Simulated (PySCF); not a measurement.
# CH8BOP: NMR shifts at several levels of theory

Aim: compute the NMR shifts of CH8BOP (`CO[BH2-][PH3+]`) at several levels, and see how far they spread and what each costs.

Computed with PySCF 2.14.0, with density-fitted response routines of our own, on a single molecule in the gas phase. Atoms are numbered from 0 throughout.

## 1. The molecule as given

12 atoms, charge 0, multiplicity 1; geometry from: GFN2-xTB. The atoms were then displaced at random by about 0.01 Å, so the start is not that level's minimum.

Bonds of the start (Å): C0–O1 1.37, O1–B2 1.49, B2–P3 1.99, C0–H4 1.11, C0–H5 1.09, C0–H6 1.12, B2–H7 1.18, B2–H8 1.20, P3–H9 1.38, P3–H10 1.36, P3–H11 1.36.

## 2. Optimising the geometry at PBE0-D3(BJ)/def2-SVP

The job: settings as JSON, then the geometry in Å.

```
{"job": {"xc": "PBE0", "basis": "def2-SVP", "d3": "d3bj", "grid": 1, "shake": 0.01, "kind": "geom"}, "charge": 0, "multiplicity": 1}
C     -1.704720     0.695560     0.391050
O     -0.379980     0.361910     0.358390
B      0.044020    -1.058950     0.264380
P      1.805070    -0.140080     0.323380
H     -2.239140     0.378550    -0.533990
H     -2.234400     0.279990     1.249550
H     -1.784420     1.807260     0.455130
H     -0.108420    -1.593820    -0.772940
H     -0.123380    -1.716090     1.260220
H      1.825420     0.677280     1.432070
H      3.110150    -0.528880     0.309300
H      1.829490     0.808990    -0.652460
```

Launch:

```
OMP_NUM_THREADS=1 python probes_run.py task.json out
```

This one command runs all jobs of the session in turn.

Standard output:

```text
step   0  E = -483.81162556  max force = 0.028872
step   1  E = -483.82117621  max force = 0.018802
step   2  E = -483.82504013  max force = 0.013946
step   3  E = -483.82733362  max force = 0.005482
step   4  E = -483.82838694  max force = 0.007302
step   5  E = -483.82896930  max force = 0.004672
step   6  E = -483.82912979  max force = 0.001659
step   7  E = -483.82915817  max force = 0.000751
step   8  E = -483.82916033  max force = 0.000305
optimisation converged
```

Run time: 31 s. Hardware: 1 thread of Arm Neoverse V1, shared host; peak memory 0.4 GiB.

Along the way:

| step | energy from step 0 (eV) | largest force component (eV/Å) |
| --- | --- | --- |
| 0 | 0.0000 | 1.4847 |
| 1 | -0.2599 | 0.9668 |
| 2 | -0.3650 | 0.7171 |
| 3 | -0.4274 | 0.2819 |
| 4 | -0.4561 | 0.3755 |
| 5 | -0.4719 | 0.2402 |
| 6 | -0.4763 | 0.0853 |
| 7 | -0.4771 | 0.0386 |
| 8 | -0.4771 | 0.0157 |

Distances of close pairs at the start and the end, largest changes first:

| bond | before (Å) | after (Å) | change (Å) |
| --- | --- | --- | --- |
| O1–B2 | 1.486 | 1.426 | -0.059 |
| B2–H7 | 1.177 | 1.236 | +0.059 |
| P3–H11 | 1.361 | 1.417 | +0.056 |
| P3–H10 | 1.362 | 1.414 | +0.052 |
| P3–H9 | 1.378 | 1.417 | +0.040 |
| B2–H8 | 1.205 | 1.237 | +0.032 |
| C0–O1 | 1.367 | 1.390 | +0.023 |
| C0–H5 | 1.091 | 1.109 | +0.018 |

The end geometry stands in the next job.

| at the end point | value |
| --- | --- |
| rotational constants (GHz, main isotopes) | 22.764, 2.296, 2.196 |
| dipole moment (D) | 3.61 |

## 3. Shielding tensors: PBE0/6-31G*

The job: settings as JSON, then the geometry in Å.

```
{"job": {"kind": "nmr", "xc": "PBE0", "basis": "6-31G*", "pop": true}, "charge": 0, "multiplicity": 1}
C     -2.027128     0.594204     0.375636
O     -0.641324     0.697164     0.352777
B      0.061177    -0.542882     0.295908
P      1.993660    -0.085656     0.339577
H     -2.426281     0.099322    -0.533198
H     -2.390300     0.015960     1.249592
H     -2.466692     1.603527     0.430747
H      0.020025    -1.183923    -0.760390
H     -0.002506    -1.286055     1.282113
H      2.535718     0.578886     1.468056
H      2.830858    -1.223382     0.279311
H      2.552332     0.704379    -0.696087
```

Method: GIAO PBE0/6-31G* NMR shielding, non-relativistic, gas phase.

Standard output:

```text
coarse grid: 9848 points
cycle   1  E = -483.9460192171  dE =  2.191e-01  |g| = 6.362e-01  |ddm| = 2.818e+00
cycle   2  E = -483.8391300484  dE =  1.069e-01  |g| = 9.823e-01  |ddm| = 2.112e+00
cycle   3  E = -484.0412198306  dE = -2.021e-01  |g| = 7.219e-02  |ddm| = 1.389e+00
cycle   4  E = -484.0423421618  dE = -1.122e-03  |g| = 3.391e-02  |ddm| = 1.312e-01
cycle   5  E = -484.0426920942  dE = -3.499e-04  |g| = 3.078e-03  |ddm| = 4.073e-02
cycle   6  E = -484.0426945147  dE = -2.420e-06  |g| = 7.242e-04  |ddm| = 4.649e-03
final grid: 88528 points
cycle   7  E = -484.0025718886  dE = -1.217e-05  |g| = 6.920e-03  |ddm| = 1.603e-02
cycle   8  E = -484.0025685209  dE =  3.368e-06  |g| = 8.238e-03  |ddm| = 1.203e-02
cycle   9  E = -484.0025835387  dE = -1.502e-05  |g| = 8.754e-04  |ddm| = 6.284e-03
cycle  10  E = -484.0025837109  dE = -1.721e-07  |g| = 1.189e-04  |ddm| = 1.057e-03
cycle  11  E = -484.0025837139  dE = -2.985e-09  |g| = 3.521e-05  |ddm| = 1.709e-04
cycle  12  E = -484.0025837141  dE = -2.829e-10  |g| = 9.764e-06  |ddm| = 4.329e-05
converged SCF energy = -484.0025837141

GIAO shielding tensors (ppm)
atom      isotropic    diamagn.    paramagn.     s11        s22        s33       span
  0 C      139.073     241.372    -102.299    111.298    116.123    189.799     78.500
  1 O      360.482     388.150     -27.667    328.886    371.718    380.842     51.955
  2 B      124.615     188.772     -64.157    105.804    111.058    156.983     51.179
  3 P      501.133     967.870    -466.737    465.975    499.569    537.855     71.880
  4 H       28.755      28.033       0.722     25.130     26.684     34.451      9.321
  5 H       28.771      27.799       0.972     25.172     26.737     34.404      9.232
  6 H       28.550      28.124       0.426     24.714     26.343     34.592      9.879
  7 H       28.274      29.353      -1.079     24.934     28.758     31.131      6.197
  8 H       28.286      29.106      -0.821     25.011     28.790     31.056      6.045
  9 H       27.990      28.630      -0.640     24.666     24.921     34.383      9.716
 10 H       28.304      28.646      -0.342     25.133     25.332     34.447      9.314
 11 H       27.988      28.941      -0.952     24.686     24.919     34.360      9.674
```

It took 5.9 s on 1 thread of Arm Neoverse V1, shared host; peak memory 0.43 GiB.

The references, computed at this level on geometries of the same kind, shield at (ppm): ¹H TMS 31.96, ¹³C TMS 194.1, ¹⁷O H2O 324.2, ³¹P H3PO4 376.2, ¹¹B BF3·OEt2 112.3. Their shielding less the atom's gives the shift. The references are single molecules in the gas phase, so shifts against H2O, NH3, PH3, H3PO4 or CFCl3 are not on the usual liquid scales and can be off by tens of ppm. Atoms listed in one row are averaged.

| atoms | environment | σ (ppm) | δ (ppm) |
| --- | --- | --- | --- |
| C0 | methyl carbon bonded to O | 139.1 | 55.1 |
| H9, H10, H11 | hydrogen on a phosphorus bonded to B | 28.09 | 3.87 |
| H7, H8 | hydrogen on a boron bonded to O, P | 28.28 | 3.68 |
| H4, H5, H6 | hydrogen on a methyl carbon bonded to O | 28.69 | 3.27 |
| O1 | oxygen bonded to C, B | 360.5 | -36.3 |
| B2 | boron bonded to O, P, 2 H | 124.6 | -12.4 |
| P3 | phosphorus bonded to B, 3 H | 501.1 | -124.9 |

The run also stored atomic charges by several schemes (e):

| atoms | Mulliken | IAO | Hirshfeld | ESP fit |
| --- | --- | --- | --- | --- |
| C0 | -0.25 | -0.18 | -0.02 | -0.24 |
| O1 | -0.49 | -0.47 | -0.23 | -0.35 |
| B2 | 0.12 | -0.18 | -0.02 | 0.29 |
| P3 | 0.12 | 0.54 | 0.30 | 0.21 |

Mayer bond orders: C0–O1 0.96, O1–B2 0.97, B2–P3 0.71.

## 4. Shielding tensors: PBE0/6-311+G(2d,p)

Settings changed since step 3:

```diff
@@ -1,2 +1,2 @@
-{"job": {"kind": "nmr", "xc": "PBE0", "basis": "6-31G*", "pop": true}, "charge": 0, "multiplicity": 1}
+{"job": {"kind": "nmr", "xc": "PBE0", "basis": "6-311+G(2d,p)", "pop": true}, "charge": 0, "multiplicity": 1}
 C     -2.027128     0.594204     0.375636
```

With the program's defaults for keys left out, this is: GIAO PBE0/6-311+G(2d,p) NMR shielding, non-relativistic, gas phase.

Standard output:

```text
coarse grid: 9848 points
cycle   1  E = -483.9870634410  dE =  2.047e-01  |g| = 6.705e-01  |ddm| = 2.528e+00
cycle   2  E = -483.8155536402  dE =  1.715e-01  |g| = 1.144e+00  |ddm| = 1.681e+00
cycle   3  E = -484.0836528430  dE = -2.681e-01  |g| = 8.906e-02  |ddm| = 1.171e+00
cycle   4  E = -484.0848868914  dE = -1.234e-03  |g| = 4.246e-02  |ddm| = 1.104e-01
cycle   5  E = -484.0854047417  dE = -5.179e-04  |g| = 6.082e-03  |ddm| = 4.443e-02
cycle   6  E = -484.0854126674  dE = -7.926e-06  |g| = 8.392e-04  |ddm| = 6.297e-03
final grid: 88528 points
cycle   7  E = -484.0882623326  dE = -3.665e-05  |g| = 8.112e-03  |ddm| = 3.187e-02
cycle   8  E = -484.0882561329  dE =  6.200e-06  |g| = 9.948e-03  |ddm| = 9.699e-03
cycle   9  E = -484.0882745919  dE = -1.846e-05  |g| = 1.310e-03  |ddm| = 5.550e-03
cycle  10  E = -484.0882749135  dE = -3.216e-07  |g| = 2.424e-04  |ddm| = 1.015e-03
cycle  11  E = -484.0882749276  dE = -1.404e-08  |g| = 6.290e-05  |ddm| = 2.666e-04
cycle  12  E = -484.0882749283  dE = -7.853e-10  |g| = 1.089e-05  |ddm| = 4.790e-05
converged SCF energy = -484.0882749283

GIAO shielding tensors (ppm)
atom      isotropic    diamagn.    paramagn.     s11        s22        s33       span
  0 C      129.544     240.558    -111.014     99.352    102.902    186.378     87.026
  1 O      346.028     387.419     -41.391    310.539    352.894    374.652     64.114
  2 B      118.652     185.278     -66.626     99.870    103.481    152.605     52.735
  3 P      459.684     968.219    -508.535    416.988    456.728    505.337     88.350
  4 H       28.232      28.533      -0.301     24.706     25.924     34.067      9.361
  5 H       28.249      28.376      -0.127     24.746     25.977     34.023      9.277
  6 H       27.981      29.461      -1.480     24.200     25.671     34.073      9.873
  7 H       27.844      28.229      -0.385     24.665     28.179     30.689      6.024
  8 H       27.859      28.248      -0.389     24.733     28.200     30.643      5.910
  9 H       27.260      29.141      -1.881     23.886     24.380     33.515      9.630
 10 H       27.525      28.857      -1.333     24.350     24.590     33.634      9.284
 11 H       27.262      29.406      -2.144     23.920     24.371     33.495      9.575
```

It took 14 s on 1 thread of Arm Neoverse V1, shared host; peak memory 0.72 GiB.

Key values: δ C0 56.9, O1 -19.5, B2 -16.2, P3 -162.7, H9 4.16, H7 3.66 ppm (means over like atoms).

## 5. Nuclear shieldings: PBE0/def2-SVP

Settings changed since step 4:

```diff
@@ -1,2 +1,2 @@
-{"job": {"kind": "nmr", "xc": "PBE0", "basis": "6-311+G(2d,p)", "pop": true}, "charge": 0, "multiplicity": 1}
+{"job": {"kind": "nmr", "xc": "PBE0", "basis": "def2-SVP", "pop": true}, "charge": 0, "multiplicity": 1}
 C     -2.027128     0.594204     0.375636
```

With the program's defaults for keys left out, this is: GIAO PBE0/def2-SVP NMR shielding, non-relativistic, gas phase.

Standard output:

```text
coarse grid: 9848 points
cycle   1  E = -483.6684900828  dE =  1.872e-01  |g| = 6.182e-01  |ddm| = 3.127e+00
cycle   2  E = -483.5572363625  dE =  1.113e-01  |g| = 9.798e-01  |ddm| = 2.558e+00
cycle   3  E = -483.7575330150  dE = -2.003e-01  |g| = 7.118e-02  |ddm| = 1.751e+00
cycle   4  E = -483.7586122937  dE = -1.079e-03  |g| = 3.342e-02  |ddm| = 1.210e-01
cycle   5  E = -483.7589678634  dE = -3.556e-04  |g| = 3.495e-03  |ddm| = 4.252e-02
cycle   6  E = -483.7589707094  dE = -2.846e-06  |g| = 6.671e-04  |ddm| = 5.048e-03
final grid: 88528 points
cycle   7  E = -483.8223478975  dE = -1.607e-05  |g| = 6.879e-03  |ddm| = 2.232e-02
cycle   8  E = -483.8223433787  dE =  4.519e-06  |g| = 8.535e-03  |ddm| = 1.203e-02
cycle   9  E = -483.8223583978  dE = -1.502e-05  |g| = 9.410e-04  |ddm| = 7.246e-03
cycle  10  E = -483.8223585997  dE = -2.019e-07  |g| = 1.247e-04  |ddm| = 1.371e-03
cycle  11  E = -483.8223586033  dE = -3.600e-09  |g| = 3.069e-05  |ddm| = 2.049e-04
cycle  12  E = -483.8223586035  dE = -2.208e-10  |g| = 9.389e-06  |ddm| = 4.238e-05
converged SCF energy = -483.8223586035

GIAO shielding tensors (ppm)
atom      isotropic    diamagn.    paramagn.     s11        s22        s33       span
  0 C      139.164     238.763     -99.599    111.030    115.381    191.081     80.051
  1 O      359.673     387.636     -27.964    315.087    377.408    386.523     71.436
  2 B      124.927     190.026     -65.099    105.317    111.734    157.731     52.414
  3 P      541.745     966.032    -424.287    508.616    540.856    575.764     67.148
  4 H       28.240      28.432      -0.192     24.768     25.874     34.076      9.308
  5 H       28.255      27.788       0.467     24.807     25.929     34.027      9.220
  6 H       27.973      27.712       0.262     23.892     25.783     34.245     10.352
  7 H       27.925      30.229      -2.304     24.727     28.238     30.809      6.082
  8 H       27.932      29.884      -1.952     24.803     28.266     30.728      5.925
  9 H       27.439      28.870      -1.432     23.968     24.385     33.962      9.995
 10 H       27.764      28.846      -1.083     24.352     24.792     34.147      9.795
 11 H       27.436      29.447      -2.011     23.992     24.382     33.934      9.942
```

Run time: 7.1 s. Hardware: 1 thread of Arm Neoverse V1, shared host; peak memory 0.51 GiB.

Key values: δ C0 54.6, O1 -16.6, B2 -14.3, P3 -155.9, H9 3.80, H7 3.41 ppm (means over like atoms).

## 6. Nuclear shieldings: PBE0/def2-TZVP

Settings changed since step 5:

```diff
@@ -1,2 +1,2 @@
-{"job": {"kind": "nmr", "xc": "PBE0", "basis": "def2-SVP", "pop": true}, "charge": 0, "multiplicity": 1}
+{"job": {"kind": "nmr", "xc": "PBE0", "basis": "def2-TZVP", "pop": true}, "charge": 0, "multiplicity": 1}
 C     -2.027128     0.594204     0.375636
```

Level: GIAO PBE0/def2-TZVP NMR shielding, non-relativistic, gas phase.

Standard output:

```text
coarse grid: 9848 points
cycle   1  E = -484.0054326696  dE =  2.102e-01  |g| = 6.700e-01  |ddm| = 2.265e+00
cycle   2  E = -483.8416392216  dE =  1.638e-01  |g| = 1.135e+00  |ddm| = 2.257e+00
cycle   3  E = -484.1031185673  dE = -2.615e-01  |g| = 8.304e-02  |ddm| = 1.716e+00
cycle   4  E = -484.1042219417  dE = -1.103e-03  |g| = 4.289e-02  |ddm| = 9.960e-02
cycle   5  E = -484.1047555685  dE = -5.336e-04  |g| = 5.376e-03  |ddm| = 3.981e-02
cycle   6  E = -484.1047617089  dE = -6.140e-06  |g| = 7.779e-04  |ddm| = 6.415e-03
final grid: 88528 points
cycle   7  E = -484.1011479990  dE = -4.124e-05  |g| = 7.773e-03  |ddm| = 3.457e-02
cycle   8  E = -484.1011432013  dE =  4.798e-06  |g| = 9.226e-03  |ddm| = 9.210e-03
cycle   9  E = -484.1011595710  dE = -1.637e-05  |g| = 1.197e-03  |ddm| = 5.220e-03
cycle  10  E = -484.1011598253  dE = -2.543e-07  |g| = 2.487e-04  |ddm| = 1.170e-03
cycle  11  E = -484.1011598395  dE = -1.418e-08  |g| = 5.969e-05  |ddm| = 2.881e-04
cycle  12  E = -484.1011598401  dE = -6.919e-10  |g| = 1.179e-05  |ddm| = 4.461e-05
converged SCF energy = -484.1011598401

GIAO shielding tensors (ppm)
atom      isotropic    diamagn.    paramagn.     s11        s22        s33       span
  0 C      128.990     241.229    -112.239     98.546    102.262    186.162     87.616
  1 O      348.292     389.684     -41.392    309.049    357.768    378.058     69.009
  2 B      118.696     189.308     -70.612     99.661    103.578    152.849     53.189
  3 P      443.502     966.479    -522.977    399.050    441.344    490.113     91.063
  4 H       28.271      28.753      -0.483     24.787     26.018     34.008      9.221
  5 H       28.288      28.454      -0.167     24.825     26.071     33.968      9.143
  6 H       27.972      28.562      -0.590     24.225     25.685     34.006      9.780
  7 H       27.802      29.639      -1.837     24.671     28.066     30.667      5.996
  8 H       27.815      29.379      -1.564     24.742     28.083     30.619      5.878
  9 H       27.228      28.250      -1.022     23.933     24.382     33.370      9.437
 10 H       27.479      28.180      -0.701     24.350     24.601     33.486      9.136
 11 H       27.227      28.613      -1.387     23.963     24.373     33.345      9.382
```

Wall time 15 s (1 thread of Arm Neoverse V1, shared host); peak memory 0.89 GiB.

In short: δ C0 57.7, O1 -15.7, B2 -16.1, P3 -162.6, H9 4.17, H7 3.67 ppm (means over like atoms).

## 7. Nuclear shieldings: PBE0/cc-pVDZ

Settings changed since step 6:

```diff
@@ -1,2 +1,2 @@
-{"job": {"kind": "nmr", "xc": "PBE0", "basis": "def2-TZVP", "pop": true}, "charge": 0, "multiplicity": 1}
+{"job": {"kind": "nmr", "xc": "PBE0", "basis": "cc-pVDZ", "pop": true}, "charge": 0, "multiplicity": 1}
 C     -2.027128     0.594204     0.375636
```

Level: GIAO PBE0/cc-pVDZ NMR shielding, non-relativistic, gas phase.

Standard output:

```text
coarse grid: 9848 points
cycle   1  E = -483.9334383992  dE =  2.465e-01  |g| = 6.252e-01  |ddm| = 5.837e+00
cycle   2  E = -483.8125762582  dE =  1.209e-01  |g| = 1.004e+00  |ddm| = 2.866e+00
cycle   3  E = -484.0242358153  dE = -2.117e-01  |g| = 7.247e-02  |ddm| = 1.810e+00
cycle   4  E = -484.0253201477  dE = -1.084e-03  |g| = 3.532e-02  |ddm| = 2.086e-01
cycle   5  E = -484.0257196943  dE = -3.995e-04  |g| = 3.618e-03  |ddm| = 7.785e-02
cycle   6  E = -484.0257228170  dE = -3.123e-06  |g| = 7.037e-04  |ddm| = 8.030e-03
final grid: 88528 points
cycle   7  E = -484.0356636925  dE = -1.372e-05  |g| = 6.687e-03  |ddm| = 4.526e-02
cycle   8  E = -484.0356606403  dE =  3.052e-06  |g| = 7.856e-03  |ddm| = 2.324e-02
cycle   9  E = -484.0356743246  dE = -1.368e-05  |g| = 8.606e-04  |ddm| = 1.204e-02
cycle  10  E = -484.0356744854  dE = -1.608e-07  |g| = 1.369e-04  |ddm| = 1.572e-03
cycle  11  E = -484.0356744897  dE = -4.269e-09  |g| = 3.167e-05  |ddm| = 3.090e-04
cycle  12  E = -484.0356744899  dE = -2.186e-10  |g| = 1.031e-05  |ddm| = 7.595e-05
converged SCF energy = -484.0356744899

GIAO shielding tensors (ppm)
atom      isotropic    diamagn.    paramagn.     s11        s22        s33       span
  0 C      141.400     239.970     -98.570    113.174    116.436    194.592     81.418
  1 O      357.551     385.158     -27.608    315.226    371.120    386.306     71.080
  2 B      126.585     192.707     -66.122    107.170    114.355    158.231     51.061
  3 P      536.617     967.904    -431.286    504.495    532.198    573.160     68.665
  4 H       28.077      28.669      -0.592     24.538     25.752     33.941      9.403
  5 H       28.095      28.074       0.022     24.579     25.814     33.893      9.314
  6 H       27.835      27.911      -0.077     23.939     25.502     34.064     10.125
  7 H       27.784      30.599      -2.815     24.606     28.122     30.623      6.017
  8 H       27.794      30.190      -2.396     24.682     28.154     30.546      5.865
  9 H       27.368      28.486      -1.118     23.789     24.270     34.045     10.256
 10 H       27.762      28.498      -0.736     24.413     24.794     34.080      9.668
 11 H       27.367      28.972      -1.605     23.819     24.264     34.018     10.199
```

Run time: 7.6 s. Hardware: 1 thread of Arm Neoverse V1, shared host; peak memory 0.54 GiB.

Key values: δ C0 55.4, O1 -14.2, B2 -12.8, P3 -147.2, H9 3.79, H7 3.50 ppm (means over like atoms).

## 8. Nuclear shieldings: PBE0/cc-pVTZ

Settings changed since step 7:

```diff
@@ -1,2 +1,2 @@
-{"job": {"kind": "nmr", "xc": "PBE0", "basis": "cc-pVDZ", "pop": true}, "charge": 0, "multiplicity": 1}
+{"job": {"kind": "nmr", "xc": "PBE0", "basis": "cc-pVTZ", "pop": true}, "charge": 0, "multiplicity": 1}
 C     -2.027128     0.594204     0.375636
```

Method: GIAO PBE0/cc-pVTZ NMR shielding, non-relativistic, gas phase.

Standard output:

```text
coarse grid: 9848 points
cycle   1  E = -484.0006642679  dE =  2.129e-01  |g| = 6.677e-01  |ddm| = 6.238e+00
cycle   2  E = -483.8420651644  dE =  1.586e-01  |g| = 1.126e+00  |ddm| = 3.220e+00
cycle   3  E = -484.0979591565  dE = -2.559e-01  |g| = 8.219e-02  |ddm| = 2.243e+00
cycle   4  E = -484.0990770707  dE = -1.118e-03  |g| = 4.286e-02  |ddm| = 2.095e-01
cycle   5  E = -484.0996151707  dE = -5.381e-04  |g| = 5.209e-03  |ddm| = 8.350e-02
cycle   6  E = -484.0996209146  dE = -5.744e-06  |g| = 7.826e-04  |ddm| = 1.019e-02
final grid: 88528 points
cycle   7  E = -484.1000308669  dE = -5.280e-05  |g| = 7.895e-03  |ddm| = 7.310e-02
cycle   8  E = -484.1000255553  dE =  5.312e-06  |g| = 9.580e-03  |ddm| = 2.371e-02
cycle   9  E = -484.1000430207  dE = -1.747e-05  |g| = 1.187e-03  |ddm| = 1.280e-02
cycle  10  E = -484.1000432827  dE = -2.620e-07  |g| = 2.468e-04  |ddm| = 2.012e-03
cycle  11  E = -484.1000432964  dE = -1.379e-08  |g| = 5.881e-05  |ddm| = 5.191e-04
cycle  12  E = -484.1000432972  dE = -7.022e-10  |g| = 1.229e-05  |ddm| = 9.644e-05
converged SCF energy = -484.1000432972

GIAO shielding tensors (ppm)
atom      isotropic    diamagn.    paramagn.     s11        s22        s33       span
  0 C      130.005     238.706    -108.701     99.881    104.048    186.086     86.205
  1 O      349.722     391.305     -41.582    312.794    358.181    378.193     65.399
  2 B      118.716     190.433     -71.717     99.329    104.102    152.718     53.389
  3 P      481.959     971.460    -489.500    441.253    481.847    522.779     81.525
  4 H       28.080      28.748      -0.668     24.571     25.821     33.848      9.277
  5 H       28.096      28.494      -0.397     24.608     25.879     33.802      9.195
  6 H       27.794      28.569      -0.775     24.013     25.435     33.935      9.922
  7 H       27.726      29.555      -1.829     24.543     28.058     30.578      6.035
  8 H       27.740      29.268      -1.529     24.615     28.080     30.524      5.910
  9 H       27.222      28.173      -0.951     23.816     24.288     33.561      9.744
 10 H       27.495      28.075      -0.580     24.277     24.534     33.675      9.398
 11 H       27.221      28.600      -1.379     23.848     24.279     33.536      9.688
```

Wall time 23 s (1 thread of Arm Neoverse V1, shared host); peak memory 0.99 GiB.

In short: δ C0 57.3, O1 -14.9, B2 -16.0, P3 -162.2, H9 3.98, H7 3.56 ppm (means over like atoms).

(Part 1 of 2 ends here.)
